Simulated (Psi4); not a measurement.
# WCl6 (SMILES Cl[W](Cl)(Cl)(Cl)(Cl)Cl) at PBE/def2-SVP (core potential)

What is the vertical ionisation energy of WCl6 at PBE/def2-SVP (core potential)? 

The calculation is run with Psi4 1.11.

2 further runs of the same task are left out: 2 that didn't finish.

### Step 1. The molecule

The species is WCl6 (7 atoms), meant as a singlet with charge 0. As SMILES, `Cl[W](Cl)(Cl)(Cl)(Cl)Cl`. The coordinates come from a PBE0-D4/def2-TZVP relaxation.

Bond lengths: Cl1–W2 2.287 Å, W2–Cl3 2.287 Å, W2–Cl4 2.287 Å, W2–Cl5 2.287 Å, W2–Cl6 2.287 Å, W2–Cl7 2.287 Å. Some angles: Cl1–W2–Cl3 90.0°, Cl1–W2–Cl4 90.0°, Cl1–W2–Cl5 180.0°, Cl1–W2–Cl6 90.0°, Cl1–W2–Cl7 90.0°, Cl3–W2–Cl4 180.0°, Cl3–W2–Cl5 90.0°, Cl3–W2–Cl6 90.0°, Cl3–W2–Cl7 90.0°, Cl4–W2–Cl5 90.0°.

### Step 2. The energy at PBE/def2-SVP (core potential)

The input, calc.inp:

```
memory 2200 MB

molecule {
  0 1
  Cl    -1.314490    -1.469940     1.159000
  W      0.000000     0.000000     0.000000
  Cl     1.112910     0.525000     1.928130
  Cl    -1.112940    -0.525000    -1.928110
  Cl     1.314510     1.469920    -1.159020
  Cl    -1.505070     1.672020     0.413510
  Cl     1.505090    -1.672000    -0.413520
  units angstrom
  symmetry c1
  no_reorient
  no_com
}

set puream true
set e_convergence 1e-09
set d_convergence 1e-08
set scf_type pk
set dft_radial_points 99
set dft_spherical_points 590

E, wfn = energy("pbe/def2-SVP", return_wfn=True)
oeprop(wfn, "DIPOLE", "LOWDIN_CHARGES", "QUADRUPOLE", title="PBE")
```

On the command line:

```bash
$ psi4 -n 1 calc.inp calc.out
```

calc.out:

```text
[...]
    !!!  WARNING: ECP capability is in beta. Please check occupations closely.  !!!
[...]
  Running in c1 symmetry.
[...]
  Nuclear repulsion =  997.990864722118772
[...]
  Multiplicity = 1
[...]
  Nalpha       = 58
  Nbeta        = 58
[...]
    Number of basis functions: 140
[...]
   @RKS iter   1: -2825.99630596831639    3.55666e-01   7.32122e-03 DIIS/ADIIS
[...]
   @RKS iter  13: -2826.59552095792787   -1.27329e-11   3.56589e-09 DIIS
[...]
    Orbital Energies [Eh]
    ---------------------
    Doubly Occupied:
       1A   -100.672198     2A   -100.672184     3A   -100.672183
       4A   -100.672107     5A   -100.672106     6A   -100.672105
       7A     -9.208261     8A     -9.208256     9A     -9.208255
      10A     -9.208216    11A     -9.208216    12A     -9.208215
      13A     -7.034096    14A     -7.034095    15A     -7.034068
      16A     -7.034067    17A     -7.034067    18A     -7.034045
      19A     -7.030499    20A     -7.030498    21A     -7.030496
      22A     -7.030495    23A     -7.030494    24A     -7.030493
      25A     -7.030492    26A     -7.030491    27A     -7.030489
      28A     -7.030475    29A     -7.030474    30A     -7.030472
      31A     -3.000313    32A     -1.683494    33A     -1.683493
      34A     -1.683493    35A     -0.798440    36A     -0.771158
[...]
  @RKS Final Energy: -2826.59552095792787
   => Energetics <=
    Nuclear Repulsion Energy =            997.9908647221187721
    One-Electron Energy =               -5915.1515636564799934
    Two-Electron Energy =                2266.5486641970892379
    DFT Exchange-Correlation Energy =    -175.9834862206562320
    Empirical Dispersion Energy =           0.0000000000000000
    VV10 Nonlocal Energy =                  0.0000000000000000
    Total Energy =                      -2826.5955209579278744
[...]
 Multipole Moments:
 ------------------------------------------------------------------------------------
     Multipole            Electronic (a.u.)      Nuclear  (a.u.)        Total (a.u.)
 ------------------------------------------------------------------------------------
 L = 1.  Multiply by 2.5417464519 to convert [e a0] to [Debye]
 Dipole X            :         -0.0003368            0.0003213           -0.0000156
 Dipole Y            :         -0.0000109            0.0000000           -0.0000109
 Dipole Z            :          0.0003299           -0.0003213            0.0000087
 Magnitude           :                                                    0.0000209
 L = 2.  Multiply by 1.3450342976 to convert [e a0^2] to [Debye ang]
 Quadrupole XX       :       -708.9110454          635.2226396          -73.6884058
 Quadrupole XY       :         -0.0000438           -0.0000244           -0.0000682
[...]
```

Wall time 20 s (1 thread of Intel Xeon 6975P-C (Granite Rapids), shared host); peak memory 1.1 GiB.

### Step 3. The doublet cation at the same level

The input, job.json:

```json
{
  "schema_name": "qcschema_input",
  "schema_version": 1,
  "molecule": {
    "schema_name": "qcschema_molecule",
    "schema_version": 2,
    "symbols": ["Cl", "W", "Cl", "Cl", "Cl", "Cl", "Cl"],
    "geometry": [-2.48402609, -2.77778402, 2.19019258, 0.0, 0.0, 0.0, 2.1030951, 0.99210622, 3.64363763, -2.10315179, -0.99210622, -3.64359984, 2.48406389, 2.77774623, -2.19023037, -2.8441701, 3.15965987, 0.78142065, 2.84420789, -3.15962208, -0.78143955],
    "molecular_charge": 1,
    "molecular_multiplicity": 2,
    "fix_symmetry": "c1"
  },
  "driver": "energy",
  "model": {
    "method": "pbe",
    "basis": "def2-SVP"
  },
  "keywords": {
    "reference": "uks",
    "puream": true,
    "e_convergence": 1e-09,
    "d_convergence": 1e-08,
    "scf_type": "pk",
    "dft_radial_points": 99,
    "dft_spherical_points": 590,
    "maxiter": 100,
    "scf_properties": ["DIPOLE", "QUADRUPOLE", "WIBERG_LOWDIN_INDICES"]
  }
}
```

On the command line:

```bash
$ psi4 --qcschema job.json -n 1 --memory 2200MB
```

stdout:

```text
[...]
    !!!  WARNING: ECP capability is in beta. Please check occupations closely.  !!!
[...]
  Running in c1 symmetry.
[...]
  Nuclear repulsion =  997.990865284863958
[...]
  Multiplicity = 2
[...]
  Nalpha       = 58
  Nbeta        = 57
[...]
    Number of basis functions: 140
[...]
   @UKS iter   1: -2825.62860684863836    7.55868e-01   7.12958e-03 ADIIS/DIIS
[...]
   @UKS iter  70: -2826.21628277457057   -2.86491e-11   5.02512e-09 DIIS
[...]
   @S^2 Observed:                7.549688662E-01
[...]
    Orbital Energies [Eh]
    ---------------------
    Alpha Occupied:
       1A   -100.873261     2A   -100.873247     3A   -100.873247
       4A   -100.873169     5A   -100.873169     6A   -100.873169
       7A     -9.408318     8A     -9.408313     9A     -9.408313
      10A     -9.408272    11A     -9.408272    12A     -9.408272
      13A     -7.233671    14A     -7.233666    15A     -7.233665
      16A     -7.233664    17A     -7.233662    18A     -7.233647
      19A     -7.233114    20A     -7.233113    21A     -7.233087
      22A     -7.233085    23A     -7.233084    24A     -7.233063
      25A     -7.229416    26A     -7.229416    27A     -7.229414
      28A     -7.229411    29A     -7.229399    30A     -7.229399
      31A     -3.185233    32A     -1.869038    33A     -1.869038
      34A     -1.868737    35A     -0.993414    36A     -0.966409
[...]
  @UKS Final Energy: -2826.21628277457057
   => Energetics <=
    Nuclear Repulsion Energy =            997.9908652848639576
    One-Electron Energy =               -5892.6007418785029586
    Two-Electron Energy =                2243.9910747882272517
    DFT Exchange-Correlation Energy =    -175.5974809691590792
    Empirical Dispersion Energy =           0.0000000000000000
    VV10 Nonlocal Energy =                  0.0000000000000000
    Total Energy =                      -2826.2162827745705727
[...]
 Multipole Moments:
 ------------------------------------------------------------------------------------
     Multipole            Electronic (a.u.)      Nuclear  (a.u.)        Total (a.u.)
 ------------------------------------------------------------------------------------
 L = 1.  Multiply by 2.5417464519 to convert [e a0] to [Debye]
 Dipole X            :         -0.0001309            0.0001266           -0.0000043
 Dipole Y            :         -0.0000051            0.0000000           -0.0000051
 Dipole Z            :          0.0001276           -0.0001266            0.0000010
 Magnitude           :                                                    0.0000067
 L = 2.  Multiply by 1.3450342976 to convert [e a0^2] to [Debye ang]
 Quadrupole XX       :       -698.9059619          635.2226385          -63.6833235
 Quadrupole XY       :         -0.1144380           -0.0000237           -0.1144616
[...]
```

The result, in JSON:

```text
{
 "driver": "energy",
 "model": {
  "method": "pbe",
  "basis": "def2-SVP"
 },
 "success": true,
 "return_result": -2826.2162827745706,
 "properties": {
  "calcinfo_nbasis": 140,
  "calcinfo_nmo": 140,
  "calcinfo_nalpha": 58,
  "calcinfo_nbeta": 57,
  "calcinfo_natom": 7,
  "nuclear_repulsion_energy": 997.990865284864,
  "return_energy": -2826.2162827745706,
  "scf_one_electron_energy": -5892.600741878503,
  "scf_two_electron_energy": 2243.9910747882273,
  "scf_xc_energy": -175.59748096915908,
  "scf_dipole_moment": [-4.279765312809047e-06, -5.098953889670632e-06, 1.0309994921131604e-06],
  "scf_total_energy": -2826.2162827745706,
  "scf_iterations": 70
 }
}
```

It took 1.9 min on 1 thread of Intel Xeon 6975P-C (Granite Rapids), shared host; peak memory 1.1 GiB.

### Step 4. Summary of results

Level: PBE/def2-SVP (core potential).

```
                                          quantity           value
                        singlet WCl6: total energy  -2826.59552 Eh
                       singlet WCl6: dipole moment          0.00 D
                         singlet WCl6: HOMO energy        -7.81 eV
                         singlet WCl6: LUMO energy        -5.60 eV
                       singlet WCl6: HOMO–LUMO gap         2.21 eV
                      doublet cation: total energy  -2826.21628 Eh
doublet cation: HOMO energy (highest over α and β)       -12.84 eV
 doublet cation: LUMO energy (lowest over α and β)       -12.83 eV
                              doublet cation: ⟨S²⟩           0.755
vertical ionisation energy (to the doublet cation)       10.320 eV
```

The vertical ionisation energy comes to 10.32 eV (996 kJ/mol). −ε(HOMO) before ionisation, 7.81 eV, is 2.51 eV below this ionisation energy.
